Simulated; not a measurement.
# K3SeI: response properties

Program: an electronic-structure code. Level of theory: DFT LDA, scalar-relativistic, plane waves, PAW. These are calculated values, not measurements.

### 1 Starting point

It takes space group Pm-3m (No. 221, cubic). The conventional cell has a = 7.160 Å, b = 7.160 Å, c = 7.160 Å, α = 90.00°, β = 90.00°, γ = 90.00°. Around I (site symmetry m-3m) lie 6 K at 3.58 Å. Around K (site symmetry 4/mmm) lie 2 I at 3.58 Å.

Structure file:

```
Se I K
1.0
     7.16000    0.00000    0.00000
     0.00000    7.16000    0.00000
     0.00000    0.00000    7.16000
Se I K
1 1 3
Direct
  0.00000 0.00000 0.00000
  0.50000 0.50000 0.50000
  0.50000 0.50000 0.00000
  0.50000 0.00000 0.50000
  0.00000 0.50000 0.50000
```

This is a trial structure built by rule; it need not be a known or stable form of this composition.

This is a trial structure, the antiperovskite prototype, and another one may lie lower.

### 2 Coarse point 1 of the search for the rest volume

The input, input.yaml:

```yaml
crystal:
  lattice:
    - [7.16, 0.0, 0.0]
    - [0.0, 7.16, 0.0]
    - [0.0, 0.0, 7.16]
  atoms:
    - { symbol: Se, position: [0.0, 0.0, 0.0] }
    - { symbol: I, position: [0.5, 0.5, 0.5] }
    - { symbol: K, position: [0.5, 0.5, 0.0] }
    - { symbol: K, position: [0.5, 0.0, 0.5] }
    - { symbol: K, position: [0.0, 0.5, 0.5] }
basis:
  ecutwfc: 420
kpoints:
  mp_grid: { grid: [4, 4, 4] }
hamiltonian:
  xc: lda
scf:
  occupations: { method: gaussian, width: 0.05 }
output:
  forces: true
  stress: true
  eigenvalues: true
```

The run is started by

```console
> dft run input.yaml --threads 1 --pin off --max-ram 1228MiB --backend cpu --events-out ev --progress --plain --runs-dir out
```

**Question.** How long does this run take on 1 thread of Arm Neoverse N1, shared host, and how much memory does it need?

About 16 s, with a peak of 0.56 GiB.
